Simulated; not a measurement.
# CH8OSi3: the cost of one run

Computed with an electronic-structure code. Level: RKS B3LYP-D4/def2-SVP.

## Step 1: Starting geometry

SMILES `[SiH3][SiH]1OC[SiH2]1`, 13 atoms, charge 0, spin multiplicity 1.

Atoms are counted from 1 here; the program's logs count them from 0.

Bond lengths: Si1–Si2 2.355 Å, Si1–H6 1.508 Å, Si1–H7 1.506 Å, Si1–H8 1.506 Å, Si2–O3 1.722 Å, Si2–Si5 2.346 Å, Si2–H9 1.511 Å, O3–C4 1.451 Å, C4–Si5 1.951 Å, C4–H10 1.114 Å, C4–H11 1.114 Å, Si5–H12 1.507 Å, Si5–H13 1.507 Å. Angles: Si2–Si1–H6 109.2°, Si2–Si1–H7 109.9°, Si2–Si1–H8 111.6°, H6–Si1–H7 108.6°, H6–Si1–H8 108.7°, H7–Si1–H8 108.7°, Si1–Si2–O3 112.2°, Si1–Si2–Si5 119.0°, Si1–Si2–H9 110.1°, O3–Si2–Si5 80.1°, O3–Si2–H9 112.1°, Si5–Si2–H9 119.6°, Si2–O3–C4 106.1°, O3–C4–Si5 102.0°, O3–C4–H10 110.1°, O3–C4–H11 110.4°, Si5–C4–H10 113.6°, Si5–C4–H11 113.4° and more.

As a file:

```
Si   -2.3536    0.3558   -0.5866
Si   -0.2157   -0.6264   -0.6800
O     0.2463   -1.3245    0.8254
C     1.4033   -0.5753    1.2774
Si    1.6637    0.6887   -0.1858
H    -2.6519    1.0235   -1.9059
H    -2.3930    1.3985    0.4997
H    -3.4229   -0.6693   -0.3128
H    -0.1510   -1.6243   -1.8123
H     2.2666   -1.2621    1.4335
H     1.1903   -0.0828    2.2538
H     2.9417    0.5214   -0.9659
H     1.4967    2.1422    0.1742
```

## Step 2: Relaxation

input.yaml reads:

```yaml
crystal:
  periodic: [false, false, false]
  atoms:
    - { symbol: Si, position_ang: [-2.353574, 0.355766, -0.586582] }
    - { symbol: Si, position_ang: [-0.215665, -0.626394, -0.679954] }
    - { symbol: O, position_ang: [0.246297, -1.324485, 0.825403] }
    - { symbol: C, position_ang: [1.403321, -0.575258, 1.277374] }
    - { symbol: Si, position_ang: [1.663691, 0.688691, -0.185764] }
    - { symbol: H, position_ang: [-2.651924, 1.023549, -1.905854] }
    - { symbol: H, position_ang: [-2.393043, 1.398534, 0.499681] }
    - { symbol: H, position_ang: [-3.422899, -0.669324, -0.312757] }
    - { symbol: H, position_ang: [-0.151, -1.624339, -1.812346] }
    - { symbol: H, position_ang: [2.266646, -1.262108, 1.433495] }
    - { symbol: H, position_ang: [1.190299, -0.082803, 2.253766] }
    - { symbol: H, position_ang: [2.941688, 0.521415, -0.965872] }
    - { symbol: H, position_ang: [1.496663, 2.142156, 0.17421] }
basis:
  gaussian: { orbitals: def2-SVP }
hamiltonian:
  xc: { name: B3LYP }
  dispersion: d4
output:
  forces: true
relax:
  f_tol: 0.003
  max_steps: 120
```

Command:

```bash
$ dft run input.yaml --threads 1 --pin off --max-ram 2560MiB --backend cpu --events-out ev --progress --plain --runs-dir out
```

What time and memory should one allow on 1 thread of Arm Neoverse V2, shared host?

About 65 s, with a peak of 0.29 GiB.
